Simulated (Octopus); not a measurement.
# GeH3SCl (SMILES [SH][GeH2][Cl]): a chain of runs, part 2 of 4

Octopus 16.4.

### 3 Energy and forces at PBE (scalar, in the pseudopotentials, pseudodojo_lda potentials, box margin 4 angstrom, extra states 0, grid spacing 0.189975 angstrom, mix field default) (run 2)

geometry.xyz reads:

```xyz
6

S     -1.180717    -1.317333    -0.079217
Ge     0.425683     0.149467     0.283183
Cl    -0.367117     2.153767     0.349283
H     -1.339817    -0.965133    -1.365717
H      1.454883     0.141767    -0.850917
H      1.007083    -0.162533     1.663383
```

The run is started by

```console
$ OMP_NUM_THREADS=1 octopus > gs.log
```

The program printed:

```text
Version                : 16.4
************************** Calculation Mode **************************
Input: [CalculationMode = gs]
Input: [SpinComponents = unpolarized]
******************************* Space ********************************
Octopus will run in 3 dimension(s).
Octopus will treat the system as periodic in 0 dimension(s).
Input: [AllElectronType = no]
Input: [PseudopotentialSet = pseudodojo_lda]
Reading Coordinates from geometry.xyz
****************************** Species *******************************
  Species 'S'
    type             : pseudopotential
    file format      : UPF2
    valence charge   : 6.0
    atomic number    :  16
    form on file     : kleinman-bylander
    lmax             : 2
    llocal           : -1
    projectors per l : 2
    total projectors : 6
    application form : kleinman-bylander
    orbitals         :  4
    bound orbitals   :  4
  Species 'Ge'
    type             : pseudopotential
    file format      : UPF2
    valence charge   : 14.0
    atomic number    :  32
    form on file     : kleinman-bylander
    lmax             : 2
    llocal           : -1
    projectors per l : 2
    total projectors : 6
    application form : kleinman-bylander
    orbitals         :  9
    bound orbitals   :  9
  Species 'Cl'
    type             : pseudopotential
    file format      : UPF2
    valence charge   : 7.0
    atomic number    :  17
    form on file     : kleinman-bylander
    lmax             : 2
    llocal           : -1
    projectors per l : 2
    total projectors : 6
    application form : kleinman-bylander
    orbitals         :  4
    bound orbitals   :  4
  Species 'H'
    type             : pseudopotential
    file format      : UPF2
    valence charge   : 1.0
    atomic number    :   1
    form on file     : kleinman-bylander
    lmax             : 1
    llocal           : -1
    projectors per l : 2
    total projectors : 4
    application form : kleinman-bylander
    orbitals         :  1
    bound orbitals   :  1
***************************** Symmetries *****************************
Symmetry elements :
Symmetry group    : C1
Input: [CurvMethod = curv_affine]
Input: [DerivativesStencil = stencil_star]
Input: [SmearingFunction = semiconducting]
Input: [SymmetrizeDensity = no]
******************************* States *******************************
Total electronic charge  =       30.000
Number of states         =       15
States block-size        =        4
************************** Parallelization ***************************
Info: Octopus will run in *serial*
******************************** Grid ********************************
Simulation Box:
  Type = minimum
  Radius  [A] =   4.000
Main mesh:
  Spacing [A] = ( 0.190, 0.190, 0.190)    volume/point [A^3] =      0.00686
  # inner mesh =      93370
  # total mesh =     133040
  Grid Cutoff [eV] =  1041.913059    Grid Cutoff [Ry] =    76.579204
Input: [StatesPack = yes]
** Warning:
**   Unknown XC functional for species 'Ge'
** Warning:
**   The XCFunctional that you selected does not match the one used
**   to generate the pseudopotentials.
Input: [StatesOrthogonalization = cholesky_serial]
**************************** Theory Level ****************************
Input: [TheoryLevel = kohn_sham]
Exchange-correlation:
  Exchange
    Perdew, Burke & Ernzerhof (GGA)
  Correlation
    Perdew, Burke & Ernzerhof (GGA)
****************************** Hartree *******************************
Input: [DressedOrbitals = no]
The chosen Poisson solver is 'interpolating scaling functions'
Input: [FilterPotentials = filter_TS]
Info: Pseudopotential for S
  Radii for localized parts:
    local part     =  1.1 A
    non-local part =  1.3 A
    orbitals       =  4.6 A
Info: Pseudopotential for Ge
  Radii for localized parts:
    local part     =  1.3 A
    non-local part =  1.5 A
    orbitals       =  5.8 A
Info: Pseudopotential for Cl
  Radii for localized parts:
    local part     =  1.2 A
    non-local part =  1.4 A
    orbitals       =  4.2 A
Info: Pseudopotential for H
  Radii for localized parts:
    local part     =  1.1 A
    non-local part =  0.8 A
    orbitals       =  4.6 A
Input: [RelativisticCorrection = non_relativistic]
Input: [DFTULevel = dft_u_none]
Input: [MagneticConstrain = 0]
****************** Approximate memory requirements *******************
Mesh
  global  :       1.0 MiB
  local   :       4.1 MiB
  total   :       5.1 MiB
States
  real    :      15.2 MiB (par_kpoints + par_states + par_domains)
  complex :      30.5 MiB (par_kpoints + par_states + par_domains)
Info: Generating external potential
      done.
Input: [InteractionTiming = timing_exact]
Info: Octopus initialization completed.
Info: Starting calculation mode.
Info: Allocating ground state wave-functions
      Block       1 contains       4 states:       1 -       4
      Block       2 contains       4 states:       5 -       8
      Block       3 contains       4 states:       9 -      12
      Block       4 contains       3 states:      13 -      15
Info: Ground-state allocation done.
Info: Could not find 'restart/gs' directory for restart.
Info: No restart information will be read.
** Warning:
**   Unable to read wavefunctions.
**   Starting from scratch!
**************************** Eigensolver *****************************
Input: [Eigensolver = cg]
Input: [Preconditioner = pre_filter]
Input: [PreconditionerFilterFactor = 0.5000]
Input: [SubspaceDiagonalization = standard]
Input: [MixField = potential] (what to mix during SCF cycles)
Input: [MixingScheme = broyden]
Info: Mixing uses    4 steps and restarts after   20 steps.
Input: [LCAOStart = lcao_states]
Input: [LCAOScaleFactor = 1.000]
Input: [LCAOMaximumOrbitalRadius = 10.58 A]
Info: Double-precision storage for     5 extra orbitals will be allocated.
Info: Unnormalized total charge =     29.997528
Info: Renormalized total charge =     30.000000
Info: Setting up Hamiltonian.
Info: Performing initial LCAO calculation with     20 orbitals.
Info: Getting Hamiltonian matrix elements.
Eigenvalues [eV]
 #st  Spin   Eigenvalue      Occupation
   1   --   -32.113615       2.000000
   2   --   -31.978749       2.000000
   3   --   -31.588319       2.000000
   4   --   -31.519058       2.000000
   5   --   -31.479236       2.000000
   6   --   -21.971313       2.000000
   7   --   -20.090309       2.000000
   8   --   -14.826283       2.000000
   9   --   -11.518710       2.000000
  10   --   -10.542241       2.000000
  11   --   -10.375087       2.000000
  12   --    -9.921723       2.000000
  13   --    -9.042818       2.000000
  14   --    -8.970490       2.000000
  15   --    -8.139705       2.000000
Info: Ground-state restart information will be written to 'restart/gs'.
Info: SCF using real wavefunctions.
Info: Starting SCF iteration.
*********************** SCF CYCLE ITER #    1 ************************
 etot  = -3.27904081E+03 abs_ev   =  7.59E+00 rel_ev   =  1.32E-02
 ediff =        1.21E+02 abs_dens =  3.46E+00 rel_dens =  1.15E-01
Converged eigenvectors: 0
#  State  Eigenvalue [eV]  Occupation    Error
      1      -32.240030    2.000000   ( 3.3E-02)
      2      -32.112956    2.000000   ( 3.5E-02)
      3      -31.639147    2.000000   ( 1.5E-02)
      4      -31.567398    2.000000   ( 2.2E-02)
      5      -31.524929    2.000000   ( 2.1E-02)
      6      -22.059335    2.000000   ( 2.7E-02)
      7      -20.453399    2.000000   ( 6.0E-02)
      8      -15.375119    2.000000   ( 7.9E-02)
      9      -12.227706    2.000000   ( 6.4E-02)
     10      -10.991320    2.000000   ( 5.0E-02)
     11      -10.871401    2.000000   ( 4.7E-02)
     12      -10.171314    2.000000   ( 3.6E-02)
     13       -9.210052    2.000000   ( 3.0E-02)
     14       -9.147606    2.000000   ( 3.1E-02)
     15       -8.279166    2.000000   ( 2.9E-02)
                                                                     ^
*********************** SCF CYCLE ITER #    2 ************************
 etot  = -3.29698354E+03 abs_ev   =  1.01E+01 rel_ev   =  1.79E-02
 ediff =        6.59E-01 abs_dens =  7.24E-01 rel_dens =  2.41E-02
Converged eigenvectors: 0
#  State  Eigenvalue [eV]  Occupation    Error
      1      -32.340276    2.000000   ( 3.5E-03)
      2      -32.265150    2.000000   ( 3.4E-03)
      3      -31.742193    2.000000   ( 3.0E-03)
      4      -31.739088    2.000000   ( 3.1E-03)
      5      -31.664992    2.000000   ( 3.6E-03)
      6      -21.363151    2.000000   ( 6.9E-03)
      7      -19.693337    2.000000   ( 1.2E-02)
      8      -15.142105    2.000000   ( 1.1E-02)
      9      -11.703063    2.000000   ( 1.3E-02)
     10      -10.586237    2.000000   ( 1.0E-02)
     11      -10.424771    2.000000   ( 1.0E-02)
     12       -9.608688    2.000000   ( 8.4E-03)
     13       -8.520721    2.000000   ( 6.9E-03)
     14       -8.464026    2.000000   ( 7.1E-03)
     15       -7.553869    2.000000   ( 7.5E-03)
                                                                     ^
[eigenvalue tables of the cycles between left out]
*********************** SCF CYCLE ITER #    3 ************************
 etot  = -3.28137709E+03 abs_ev   =  1.21E+01 rel_ev   =  2.19E-02
 ediff =        5.74E-01 abs_dens =  2.28E-01 rel_dens =  7.61E-03
*********************** SCF CYCLE ITER #    4 ************************
 etot  = -3.24339864E+03 abs_ev   =  2.35E+01 rel_ev   =  4.43E-02
 ediff =        1.40E+00 abs_dens =  3.30E-01 rel_dens =  1.10E-02
*********************** SCF CYCLE ITER #    5 ************************
 etot  = -3.23819379E+03 abs_ev   =  3.41E+00 rel_ev   =  6.48E-03
 ediff =        1.91E-01 abs_dens =  1.02E-01 rel_dens =  3.38E-03
*********************** SCF CYCLE ITER #    6 ************************
 etot  = -3.24736777E+03 abs_ev   =  4.62E+00 rel_ev   =  8.69E-03
 ediff =        3.37E-01 abs_dens =  8.34E-02 rel_dens =  2.78E-03
*********************** SCF CYCLE ITER #    7 ************************
 etot  = -3.24333992E+03 abs_ev   =  2.05E+00 rel_ev   =  3.88E-03
 ediff =        1.48E-01 abs_dens =  3.76E-02 rel_dens =  1.25E-03
*********************** SCF CYCLE ITER #    8 ************************
 etot  = -3.24433363E+03 abs_ev   =  5.12E-01 rel_ev   =  9.66E-04
 ediff =        3.65E-02 abs_dens =  8.75E-03 rel_dens =  2.92E-04
*********************** SCF CYCLE ITER #    9 ************************
 etot  = -3.24480943E+03 abs_ev   =  2.19E-01 rel_ev   =  4.13E-04
 ediff =        1.75E-02 abs_dens =  5.66E-03 rel_dens =  1.89E-04
*********************** SCF CYCLE ITER #   10 ************************
 etot  = -3.24474902E+03 abs_ev   =  2.45E-02 rel_ev   =  4.62E-05
 ediff =        2.22E-03 abs_dens =  7.17E-04 rel_dens =  2.39E-05
*********************** SCF CYCLE ITER #   11 ************************
 etot  = -3.24474832E+03 abs_ev   =  1.19E-02 rel_ev   =  2.25E-05
 ediff =        2.58E-05 abs_dens =  9.69E-04 rel_dens =  3.23E-05
*********************** SCF CYCLE ITER #   12 ************************
 etot  = -3.24473019E+03 abs_ev   =  9.63E-03 rel_ev   =  1.82E-05
 ediff =        6.66E-04 abs_dens =  1.95E-04 rel_dens =  6.50E-06
*********************** SCF CYCLE ITER #   13 ************************
 etot  = -3.24473282E+03 abs_ev   =  4.34E-04 rel_ev   =  8.19E-07
 ediff =        9.65E-05 abs_dens =  1.25E-04 rel_dens =  4.17E-06
*********************** SCF CYCLE ITER #   14 ************************
 etot  = -3.24473122E+03 abs_ev   =  5.54E-04 rel_ev   =  1.05E-06
 ediff =        5.87E-05 abs_dens =  4.11E-05 rel_dens =  1.37E-06
*********************** SCF CYCLE ITER #   15 ************************
 etot  = -3.24473048E+03 abs_ev   =  6.17E-04 rel_ev   =  1.16E-06
 ediff =        2.73E-05 abs_dens =  2.78E-05 rel_dens =  9.25E-07
Converged eigenvectors: 0
#  State  Eigenvalue [eV]  Occupation    Error
      1      -30.793230    2.000000   ( 8.0E-07)
      2      -30.693298    2.000000   ( 1.8E-06)
      3      -30.261737    2.000000   ( 1.6E-06)
      4      -30.162804    2.000000   ( 1.6E-06)
      5      -30.133393    2.000000   ( 1.3E-06)
      6      -20.379490    2.000000   ( 7.1E-07)
      7      -18.558550    2.000000   ( 1.7E-06)
      8      -14.031637    2.000000   ( 4.0E-07)
      9      -10.641251    2.000000   ( 6.0E-07)
     10       -9.522870    2.000000   ( 2.9E-07)
     11       -9.328354    2.000000   ( 3.3E-07)
     12       -8.735676    2.000000   ( 2.9E-07)
     13       -7.569181    2.000000   ( 6.1E-07)
     14       -7.508181    2.000000   ( 3.1E-07)
     15       -6.612192    2.000000   ( 4.6E-07)
                                                                     ^
*********************** SCF CYCLE ITER #   16 ************************
 etot  = -3.24473005E+03 abs_ev   =  2.47E-04 rel_ev   =  4.66E-07
 ediff =        1.55E-05 abs_dens =  1.07E-05 rel_dens =  3.58E-07
Converged eigenvectors: 0
#  State  Eigenvalue [eV]  Occupation    Error
      1      -30.793215    2.000000   ( 3.1E-07)
      2      -30.693279    2.000000   ( 5.3E-07)
      3      -30.261722    2.000000   ( 5.4E-07)
      4      -30.162786    2.000000   ( 4.9E-07)
      5      -30.133374    2.000000   ( 4.8E-07)
      6      -20.379486    2.000000   ( 5.2E-07)
      7      -18.558548    2.000000   ( 1.1E-06)
      8      -14.031631    2.000000   ( 2.0E-07)
      9      -10.641246    2.000000   ( 1.9E-07)
     10       -9.522867    2.000000   ( 2.3E-07)
     11       -9.328347    2.000000   ( 2.6E-07)
     12       -8.735675    2.000000   ( 1.4E-07)
     13       -7.569178    2.000000   ( 4.4E-07)
     14       -7.508177    2.000000   ( 1.4E-07)
     15       -6.612192    2.000000   ( 1.7E-07)
                                                                     ^
Info: SCF converged in   16 iterations
** Warning:
**   Some of the states are not fully converged!
Info: Number of matrix-vector products:       2810
Octopus emitted 4 warnings.
```

Wall time 17 s (1 thread of Intel Xeon Platinum 8488C (Sapphire Rapids), shared host); peak memory 0.12 GiB.

Runs 3 to 7 aren't shown in full; the table further down has their settings and results.

(Continued in part 3 of 4.)
